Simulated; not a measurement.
# TiGe: what a guessed cell relaxes into

Where does this trial cell of TiGe go when cell and atoms are let free?

Program: an electronic-structure code. Level of theory: DFT PBE, scalar-relativistic, plane waves, PAW. These are calculated values, not measurements.

## Step 1: The structure to begin with

It takes space group F-43m (No. 216, cubic). Conventional cell: a = 4.838 Å, b = 4.838 Å, c = 4.838 Å, α = 90.00°, β = 90.00°, γ = 90.00°. Around Ti (site symmetry -43m) lie 4 Ge at 2.09 Å. Ge (site symmetry -43m) has 4 Ti at 2.09 Å as nearest neighbours.

As a file:

```
Ti Ge
1.0
     0.00000    2.41890    2.41890
     2.41890    0.00000    2.41890
     2.41890    2.41890    0.00000
Ti Ge
1 1
Direct
  0.75000 0.75000 0.75000
  0.00000 0.00000 0.00000
```

The cell is invented: species swapped into a database cell of TiB (F-43m, No. 216), with Ge on the B sites. The dimensions are guesses.

## Step 2: Probe: one point on a coarse mesh

The input, input.yaml:

```yaml
crystal:
  lattice:
    - [0.0, 2.41890424, 2.41890424]
    - [2.41890424, 0.0, 2.41890424]
    - [2.41890424, 2.41890424, 0.0]
  atoms:
    - { symbol: Ti, position: [0.75, 0.75, 0.75] }
    - { symbol: Ge, position: [0.0, 0.0, 0.0] }
basis:
  ecutwfc: 420
kpoints:
  mp_grid: { grid: [6, 6, 6] }
hamiltonian:
  xc: pbe
scf:
  occupations: { method: gaussian, width: 0.1 }
  lower_state_search: "off"
output:
  forces: true
  stress: true
  eigenvalues: true
```

Run with:

```sh
$ dft run input.yaml --threads 1 --pin off --max-ram 2560MiB --backend cpu --events-out ev --progress --plain --runs-dir out
```

Standard output, shortened:

```text
[...]
SCF converged after 6 iterations
Free energy (F): -6789.615494 eV
[...]
E sigma→0 (E₀):  -6789.613875 eV
Entropy (-TS):   -0.003239 eV (-1.619 meV/atom)
Fermi energy:    15.095330 eV
[...]
--- Forces (eV/Å), atoms counted from 1 ---
  atom   1  Ti     0.00000000    -0.00000000     0.00000000
  atom   2  Ge     0.00000000    -0.00000000     0.00000000
[...]
--- Stress (GPa, compression-positive) ---
       97.657425       0.000000      -0.000000
       -0.000000      97.657425       0.000000
       -0.000000       0.000000      97.657425
  P = ⅓ Tr σ = 97.6574 GPa (976.574 kbar)
--- Band table (eV; the first three rows and the last of 16) ---
  k-point 0: bands = ["-40.7231", "-17.2378", "-17.2378", "-17.2378", "-8.8625", "-8.8625", "-8.7596", "-8.7596", "-8.7596", "4.1745", "13.3175", "13.3175", "13.3175", "16.7136", "16.7136", "23.6389", "25.3076"]
[...]
```

Wall time 0.74 s (1 thread of Intel Xeon 6975P-C (Granite Rapids), shared host); peak memory 0.36 GiB.

Read-out: pressure 97.7 GPa, largest force 0.00 eV/Å, gap on this mesh none (metal). A cheap, loose relaxation comes first.

## Step 3: A loose first relaxation

Changes to input.yaml since step 2:

```diff
@@ -21 +21,6 @@
   eigenvalues: true
+relax:
+  adjacent_minimum: "off"
+  f_tol: 0.04
+  max_steps: 70
+  cell: { stress_tol: 0.4 }
```

Run with:

```sh
$ dft run input.yaml --threads 1 --pin off --max-ram 2560MiB --backend cpu --events-out ev --progress --plain --runs-dir out
```

Standard output:

```text
Warning: RAYON_NUM_THREADS=1 ignored (pool sized by the plan → 1); use --threads N
Engine: dft, x86_64-unknown-linux-gnu
Pseudopotentials: kind: paw
Pseudopotential: Ti, paw, valence charge 12, recommended cutoff 420 eV (normal), Ti.paw
Pseudopotential: Ge, paw, valence charge 14, recommended cutoff 420 eV (normal), Ge.paw
Functional definition: PBE
  parameter kappa = 0.804
  parameter beta = 0.06672455060314922
  exchange = pbe_x(kappa = kappa, mu = beta*pi^2/3)
  correlation = pbe_c(beta = beta)
Crystal: 2 atoms, lattice volume = 28.306 Å³
Basis set: ecut = 420 eV, 537 PW (Γ), exchange–correlation on 48×48×48 points (8 copies of the dense FFT grid, shifted against one another)
Bands: 17, of which v1, the nominal top of the filled ones, is band 13 counted from 1 (12 counted from 0)
Symmetry: 24 space group operations
Space group: F-43m (ITA 216), of the structure as read, at distance tolerance 3.0e-5 Å
k-points: 16 of 216 (time reversal used)
Non-local potential: Ti, projectors of the file, l = 0: 3, l = 1: 2, l = 2: 3, l = 3: 1
Non-local potential: Ge, projectors of the file, l = 0: 2, l = 1: 2, l = 2: 3, l = 3: 1
PAW form: soft (Blöchl's): semilocal exchange-correlation on the pseudo side does not see the compensation charge
PAW one-centre angular grid: Ti, 590 points (default); XC on 64 Gauss nodes
PAW one-centre angular grid: Ge, 590 points (default); XC on 64 Gauss nodes
Initial density: superposition of atomic densities (neutral atoms: chi_scale 0, normalization atom), corrected by the library's trained network
Initial wavefunctions: pseudopotential atomic-orbital guess
Functional: x = pbe(κ = 0.804, μ = 0.2195149727645171), c = pbe(β = 0.06672455060314922)
SCF iter   1: F=—  HF=-6789.626755 eV  |F-HF|=—  |Δ(HF+E_count)|=         —  Δρ=1.28e-2  dr2=5.58e-2  ethr=1.77e-3  ⟨swp⟩=5.2  Hψ=1358  notcnv=0
preconditioner: auto → none  [insulator: Δε(μ)=0.776 eV  Ē_g=22.352 eV  σ=0.100 eV  W_gap=0.88  n_scr=14 (ndim 8)  ℏωp=34.2 eV  f_vac=0.000  D(μ)=0.65/eV (n_scr^D=0)  ε∞_Penn≈3.3]
SCF iter   2: F=—  HF=-6789.616222 eV  |F-HF|=—  |Δ(HF+E_count)|=   1.05e-2  Δρ=3.96e-3  dr2=5.00e-3  ethr=2.15e-4  ⟨swp⟩=2.0  Hψ=462  notcnv=0  defer=1
SCF iter   3: F=—  HF=-6789.615538 eV  |F-HF|=—  |Δ(HF+E_count)|=   6.85e-4  Δρ=9.81e-4  dr2=1.58e-4  ethr=1.92e-5  ⟨swp⟩=2.5  Hψ=414  notcnv=0  defer=1
SCF iter   4: F=—  HF=-6789.615480 eV  |F-HF|=—  |Δ(HF+E_count)|=   5.82e-5  Δρ=2.61e-4  dr2=7.32e-6  ethr=6.09e-7  ⟨swp⟩=2.0  Hψ=415  notcnv=0  defer=1
SCF iter   5: F=—  HF=-6789.615494 eV  |F-HF|=—  |Δ(HF+E_count)|=   1.43e-5  Δρ=3.77e-5  dr2=2.05e-7  ethr=2.82e-8  ⟨swp⟩=3.0  Hψ=481  notcnv=0  defer=1
SCF iter   6: F=-6789.615494 eV  HF=-6789.615494 eV  |F-HF|=5.28e-10  |Δ(HF+E_count)|=   2.51e-7  Δρ=4.02e-6  dr2=2.87e-9  ethr=3.85e-10  ⟨swp⟩=5.2  Hψ=1111  notcnv=0
SCF 1 converged in 6 iterations: F = -6789.615494 eV  dr2 = 2.87e-9
relax step   1: F+E_penalty+E_count = -6789.61549417 eV  Δ(F+E_penalty+E_count) = +0.000e0 eV  max|allowed force component| = 1.573e-16 eV/Å  Δτ_max = 0.0000 Å  P = +97.657 GPa  Ω = 28.306 Å³  (6 SCF iters, dr2 threshold 1.00e-7 eV, accepted)
Crystal: 2 atoms, lattice volume = 32.651 Å³
Basis set: ecut = 420 eV, 609 PW (Γ), exchange–correlation on 48×48×48 points (8 copies of the dense FFT grid, shifted against one another)
Initial density: handed on by an earlier stage of this run
Initial wavefunctions: those handed on with the density
iter 1 solved again at ethr=7.00e-4 eV; its pass at ethr=3.10e-3 eV (dr2=1.82e-1 eV) is discarded
SCF iter   1: F=—  HF=-6791.686251 eV  |F-HF|=—  |Δ(HF+E_count)|=         —  Δρ=1.98e-2  dr2=1.82e-1  ethr=7.00e-4  ⟨swp⟩=1.0  Hψ=1586  notcnv=0
preconditioner: auto → none  [insulator: Δε(μ)=0.303 eV  Ē_g=17.754 eV  σ=0.100 eV  W_gap=0.50  n_scr=14 (ndim 8)  ℏωp=27.6 eV  f_vac=0.000  D(μ)=0.32/eV (n_scr^D=0)  ε∞_Penn≈3.4]
SCF iter   2: F=—  HF=-6791.651511 eV  |F-HF|=—  |Δ(HF+E_count)|=   3.47e-2  Δρ=5.99e-3  dr2=1.76e-2  ethr=6.99e-4  ⟨swp⟩=2.0  Hψ=376  notcnv=0
SCF iter   3: F=—  HF=-6791.648587 eV  |F-HF|=—  |Δ(HF+E_count)|=   2.92e-3  Δρ=1.06e-3  dr2=1.77e-4  ethr=6.78e-5  ⟨swp⟩=3.0  Hψ=507  notcnv=0
SCF iter   4: F=—  HF=-6791.648565 eV  |F-HF|=—  |Δ(HF+E_count)|=   2.22e-5  Δρ=3.11e-4  dr2=1.65e-5  ethr=6.82e-7  ⟨swp⟩=2.0  Hψ=416  notcnv=0
SCF iter   5: F=—  HF=-6791.648579 eV  |F-HF|=—  |Δ(HF+E_count)|=   1.44e-5  Δρ=6.22e-5  dr2=7.53e-7  ethr=6.36e-8  ⟨swp⟩=2.0  Hψ=444  notcnv=0
SCF iter   6: F=-6791.648580 eV  HF=-6791.648580 eV  |F-HF|=1.93e-8  |Δ(HF+E_count)|=   1.12e-6  Δρ=8.40e-6  dr2=9.34e-9  ethr=7.69e-10  ⟨swp⟩=5.2  Hψ=1260  notcnv=0
SCF 2 converged in 6 iterations: F = -6791.648580 eV  dr2 = 9.34e-9
relax step   2: F+E_penalty+E_count = -6791.64858029 eV  Δ(F+E_penalty+E_count) = -2.033e0 eV  max|allowed force component| = 1.018e-16 eV/Å  Δτ_max = 0.0000 Å  P = +56.100 GPa  Ω = 32.651 Å³  energy of the carried Pulay correction = -1.110e-3 eV  (6 SCF iters, dr2 threshold 2.00e-7 eV, accepted)
Crystal: 2 atoms, lattice volume = 37.420 Å³
Basis set: ecut = 420 eV, 725 PW (Γ), exchange–correlation on 48×48×48 points (8 copies of the dense FFT grid, shifted against one another)
iter 1 solved again at ethr=4.69e-4 eV; its pass at ethr=3.10e-3 eV (dr2=1.22e-1 eV) is discarded
SCF iter   1: F=—  HF=-6792.896306 eV  |F-HF|=—  |Δ(HF+E_count)|=         —  Δρ=1.48e-2  dr2=1.21e-1  ethr=4.69e-4  ⟨swp⟩=1.0  Hψ=1593  notcnv=0
preconditioner: auto → none  [insulator: Δε(μ)=0.242 eV  Ē_g=17.071 eV  σ=0.100 eV  W_gap=0.66  n_scr=14 (ndim 8)  ℏωp=25.8 eV  f_vac=0.000  D(μ)=0.49/eV (n_scr^D=0)  ε∞_Penn≈3.3]
SCF iter   2: F=—  HF=-6792.875566 eV  |F-HF|=—  |Δ(HF+E_count)|=   2.07e-2  Δρ=4.50e-3  dr2=1.17e-2  ethr=4.66e-4  ⟨swp⟩=2.0  Hψ=372  notcnv=0
SCF iter   3: F=—  HF=-6792.873809 eV  |F-HF|=—  |Δ(HF+E_count)|=   1.76e-3  Δρ=9.30e-4  dr2=1.58e-4  ethr=4.48e-5  ⟨swp⟩=3.0  Hψ=462  notcnv=0
SCF iter   4: F=—  HF=-6792.873761 eV  |F-HF|=—  |Δ(HF+E_count)|=   4.78e-5  Δρ=2.76e-4  dr2=1.94e-5  ethr=6.08e-7  ⟨swp⟩=2.1  Hψ=429  notcnv=0
SCF iter   5: F=—  HF=-6792.873776 eV  |F-HF|=—  |Δ(HF+E_count)|=   1.55e-5  Δρ=5.97e-5  dr2=6.65e-7  ethr=7.47e-8  ⟨swp⟩=2.0  Hψ=416  notcnv=0
SCF iter   6: F=-6792.873778 eV  HF=-6792.873778 eV  |F-HF|=3.41e-8  |Δ(HF+E_count)|=   1.25e-6  Δρ=1.04e-5  dr2=2.45e-8  ethr=7.69e-10  ⟨swp⟩=5.2  Hψ=1269  notcnv=0
SCF 3 converged in 6 iterations: F = -6792.873778 eV  dr2 = 2.45e-8
relax step   3: F+E_penalty+E_count = -6792.87377775 eV  Δ(F+E_penalty+E_count) = -1.225e0 eV  max|allowed force component| = 6.939e-17 eV/Å  Δτ_max = 0.0000 Å  P = +28.521 GPa  Ω = 37.420 Å³  energy of the carried Pulay correction = -2.161e-3 eV  (6 SCF iters, dr2 threshold 2.00e-7 eV, accepted)
[... 11 lines left out ...]
relax step   4: F+E_penalty+E_count = -6793.46028788 eV  Δ(F+E_penalty+E_count) = -5.865e-1 eV  max|allowed force component| = 1.833e-16 eV/Å  Δτ_max = 0.0000 Å  P = +8.707 GPa  Ω = 42.631 Å³  energy of the carried Pulay correction = -3.151e-3 eV  (6 SCF iters, dr2 threshold 2.00e-7 eV, accepted)
[... 11 lines left out ...]
relax step   5: F+E_penalty+E_count = -6793.53522646 eV  Δ(F+E_penalty+E_count) = -7.494e-2 eV  max|allowed force component| = 1.524e-16 eV/Å  Δτ_max = 0.0000 Å  P = +0.139 GPa  Ω = 45.404 Å³  energy of the carried Pulay correction = -3.623e-3 eV  (6 SCF iters, dr2 threshold 2.00e-7 eV, accepted)
[... 14 lines left out ...]
relax step   6: F+E_penalty+E_count = -6793.72333822 eV  Δ(F+E_penalty+E_count) = -1.881e-1 eV  max|allowed force component| = 1.489e-16 eV/Å  Δτ_max = 0.0000 Å  P = +6.807 GPa  Ω = 45.404 Å³  stress off target by 6.81e0 GPa  SCF on the basis re-selected at this cell (its energy is not comparable with the rows above)  (8 SCF iters)
[... 13 lines left out ...]
relax step   7: F+E_penalty+E_count = -6793.79380349 eV  Δ(F+E_penalty+E_count) = -7.047e-2 eV  max|allowed force component| = 6.881e-17 eV/Å  Δτ_max = 0.0000 Å  P = +2.850 GPa  Ω = 47.794 Å³  energy of the carried Pulay correction = -4.014e-4 eV  (6 SCF iters, dr2 threshold 2.00e-7 eV, accepted)
[... 11 lines left out ...]
relax step   8: F+E_penalty+E_count = -6793.81133587 eV  Δ(F+E_penalty+E_count) = -1.753e-2 eV  max|allowed force component| = 5.435e-17 eV/Å  Δτ_max = 0.0000 Å  P = +0.289 GPa  Ω = 49.676 Å³  energy of the carried Pulay correction = -8.935e-4 eV  (6 SCF iters, dr2 threshold 2.00e-7 eV, accepted)
Basis set: ecut = 420 eV, 941 PW (Γ), exchange–correlation on 60×60×60 points (8 copies of the dense FFT grid, shifted against one another)
iter 1 solved again at ethr=2.90e-7 eV; its pass at ethr=3.10e-3 eV (dr2=7.55e-5 eV) is discarded
SCF iter   1: F=—  HF=-6793.794293 eV  |F-HF|=—  |Δ(HF+E_count)|=         —  Δρ=1.55e-3  dr2=8.20e-5  ethr=2.90e-7  ⟨swp⟩=3.0  Hψ=1849  notcnv=0
preconditioner: auto → none  [insulator: Δε(μ)=0.250 eV  Ē_g=4.524 eV  σ=0.100 eV  W_gap=0.92  n_scr=14 (ndim 8)  ℏωp=14.9 eV  f_vac=0.001  D(μ)=0.20/eV (n_scr^D=0)  ε∞_Penn≈11.8]
SCF iter   2: F=—  HF=-6793.807784 eV  |F-HF|=—  |Δ(HF+E_count)|=   1.35e-2  Δρ=7.74e-4  dr2=1.78e-5  ethr=2.90e-7  ⟨swp⟩=2.0  Hψ=339  notcnv=0
SCF iter   3: F=—  HF=-6793.810389 eV  |F-HF|=—  |Δ(HF+E_count)|=   2.60e-3  Δρ=4.80e-4  dr2=8.78e-6  ethr=6.85e-8  ⟨swp⟩=2.9  Hψ=441  notcnv=0
SCF iter   4: F=—  HF=-6793.811911 eV  |F-HF|=—  |Δ(HF+E_count)|=   1.52e-3  Δρ=7.41e-5  dr2=6.45e-7  ethr=3.38e-8  ⟨swp⟩=2.0  Hψ=417  notcnv=0
SCF iter   5: F=—  HF=-6793.811936 eV  |F-HF|=—  |Δ(HF+E_count)|=   2.48e-5  Δρ=1.21e-5  dr2=6.40e-8  ethr=2.48e-9  ⟨swp⟩=2.0  Hψ=416  notcnv=0
SCF iter   6: F=-6793.811937 eV  HF=-6793.811937 eV  |F-HF|=1.72e-9  |Δ(HF+E_count)|=   1.83e-7  Δρ=1.71e-6  dr2=9.65e-10  ethr=4.92e-12  ⟨swp⟩=3.0  Hψ=1056  notcnv=0
SCF 9 converged in 6 iterations: F = -6793.811937 eV  dr2 = 9.65e-10
relax step   9: F+E_penalty+E_count = -6793.81193651 eV  Δ(F+E_penalty+E_count) = -6.006e-4 eV  max|allowed force component| = 3.903e-17 eV/Å  Δτ_max = 0.0000 Å  P = +0.286 GPa  Ω = 49.676 Å³  stress off target by 2.86e-1 GPa  SCF on the basis re-selected at this cell (its energy is not comparable with the rows above)  (6 SCF iters)
basis re-selected at this cell: Δ(F+E_penalty+E_count) = -6.006e-4 eV, ΔP = -0.003 GPa vs the last step (what re-selecting the basis moved, of the pressure what is left beyond the Pulay correction that the steps carried, after the strain that the cell walked since its last selection, with what the two solves' SCF thresholds leave and, on support functions, any second-order correction that the steps lacked; it is no measure of the basis error at this ecutwfc). The dense FFT grid was sized anew with the basis: this SCF ran on 30×30×30 points, the steps before it on 27×27×27, so part of this shift can come from that change (see relax.cell in the input reference). This SCF's stress stands 2.86e-1 GPa from its target on what of the cell is left free (relax.cell.stress_tol is 4.00e-1 GPa) and its largest allowed force component is 3.90e-17 eV/Å (relax.f_tol is 4.00e-2 eV/Å): within both
SCF converged after 6 iterations
Free energy (F): -6793.811937 eV
Harris-Foulkes:  -6793.811937 eV  (|F-HF|=1.72e-9)
Internal energy: -6793.810875 eV  (E = F + TS)
E sigma→0 (E₀):  -6793.811406 eV
Entropy (-TS):   -0.001061 eV (-0.531 meV/atom)
Fermi energy:    7.196217 eV
--- Per-component energies (eV) ---
  E_band       = -380.118291
  E_kinetic    = 381.874720
  E_local      = -3694.838440  (includes V_loc(G=0)·N_el)
  E_nonlocal   = 426.747431
  E_hartree    = 1586.451221
  E_xc         = -171.907242
  E_vxc        = -184.913218  (∫ρ·V_xc dr)
  E_paw        = -3066.328907  (= ΣΔE_a)
  E_vpaw       = -481.889900  (= ΣTr[D̂ρ^β])
  E_aug_tail   = 0.000401  (compensation charges beyond the density's cutoff)
  E_ewald      = -2255.810060
  E_smearing   = -0.001061  (= −TS)
  E_closure    = 0.000000  (closes the sum)
  Σ components = -6793.811937   (vs F -6793.811937, Δ=0.00e0)
--- Forces (eV/Å), atoms counted from 1 ---
  atom   1  Ti     0.00000000    -0.00000000    -0.00000000
  atom   2  Ge     0.00000000     0.00000000     0.00000000
  max |Σ_I F_I| component: 7.00e-17 eV/Å
--- Stress (GPa, compression-positive) ---
        0.285888      -0.000000      -0.000000
       -0.000000       0.285888      -0.000000
       -0.000000       0.000000       0.285888
  P = ⅓ Tr σ = 0.2859 GPa (2.859 kbar)
--- Band table (eV; the first three rows and the last of 16) ---
  k-point 0: bands = ["-49.9027", "-26.1620", "-26.1620", "-26.1620", "-15.8432", "-15.8432", "-15.8432", "-15.8324", "-15.8324", "-1.5112", "6.1422", "6.1422", "6.1422", "8.1904", "8.1904", "11.9680", "13.2684"]
  k-point 1: bands = ["-49.9024", "-26.1661", "-26.1625", "-26.1625", "-15.8451", "-15.8436", "-15.8436", "-15.8319", "-15.8319", "-1.2499", "5.7274", "6.2367", "6.2367", "8.1447", "8.1447", "11.1548", "12.7083"]
  k-point 2: bands = ["-49.9019", "-26.1743", "-26.1636", "-26.1636", "-15.8489", "-15.8441", "-15.8441", "-15.8313", "-15.8313", "-0.6285", "4.9479", "6.3770", "6.3770", "8.2144", "8.2144", "9.3211", "11.7790"]
  k-point 15: bands = ["-49.9013", "-26.1760", "-26.1700", "-26.1675", "-15.8512", "-15.8468", "-15.8453", "-15.8314", "-15.8295", "0.2037", "4.9281", "6.2459", "6.9691", "7.3374", "8.2343", "8.6465", "9.1359"]
--- Relaxed structure (7 steps of the walk, 7 accepted, 2 SCFs on fresh bases) ---
  F+E_penalty+E_count = -6793.81193651 eV   max|allowed force component| = 3.903e-17 eV/Å   (the final SCF, on the basis selected at the relaxed cell)
  cell:  # Å, volume = 49.6756 Å³
    - [6.273676815502694e-34, 2.917679551571835, 2.9176795515718355]
    - [2.917679551571835, 8.248133478249741e-34, 2.9176795515718355]
    - [2.917679551571835, 2.917679551571835, 3.7259907990549e-33]
  atoms:
    - { symbol: Ti, position: [0.75, 0.75, 0.75] }
    - { symbol: Ge, position: [6.220307295226069e-35, 1.8163297302060135e-34, -6.1954260660451696e-34] }
```

Wall time 10 s (1 thread of Intel Xeon 6975P-C (Granite Rapids), shared host); peak memory 0.36 GiB.

The steps of the relaxation:

| step | energy from step 1 (eV/cell) | largest force component (eV/Å) | pressure (GPa) | volume (Å³) |
| --- | --- | --- | --- | --- |
| 1 | 0.0000 | 0.0000 | 97.66 | 28.31 |
| 2 | -2.0331 | 0.0000 | 56.10 | 32.65 |
| 3 | -3.2583 | 0.0000 | 28.52 | 37.42 |
| 4 | -3.8448 | 0.0000 | 8.71 | 42.63 |
| 5 | -3.9197 | 0.0000 | 0.14 | 45.40 |
| 6 | -4.1078 | 0.0000 | 6.81 | 45.40 |
| 7 | -4.1783 | 0.0000 | 2.85 | 47.79 |
| 8 | -4.1958 | 0.0000 | 0.29 | 49.68 |
| 9 | -4.1964 | 0.0000 | 0.29 | 49.68 |

Step 1 is the start. Steps 6, 9 each repeat the geometry before them on a plane-wave basis chosen anew, so the energy can jump there without any move.

Lengths and angles in the start's conventional setting:

|  | before | after | change |
| --- | --- | --- | --- |
| a (Å) | 4.838 | 5.835 | +20.6 % |
| b (Å) | 4.838 | 5.835 | +20.6 % |
| c (Å) | 4.838 | 5.835 | +20.6 % |
| volume (Å³/atom) | 14.15 | 24.84 | +75.5 % |
| shortest distance (Å) | 2.095 | 2.527 | +20.6 % |
| space group (0.01 Å) | F-43m | F-43m | same |

Forces and stress were held to the start's 24 operations: a distortion of lower symmetry was not tested.

[end of part 1 of 2]
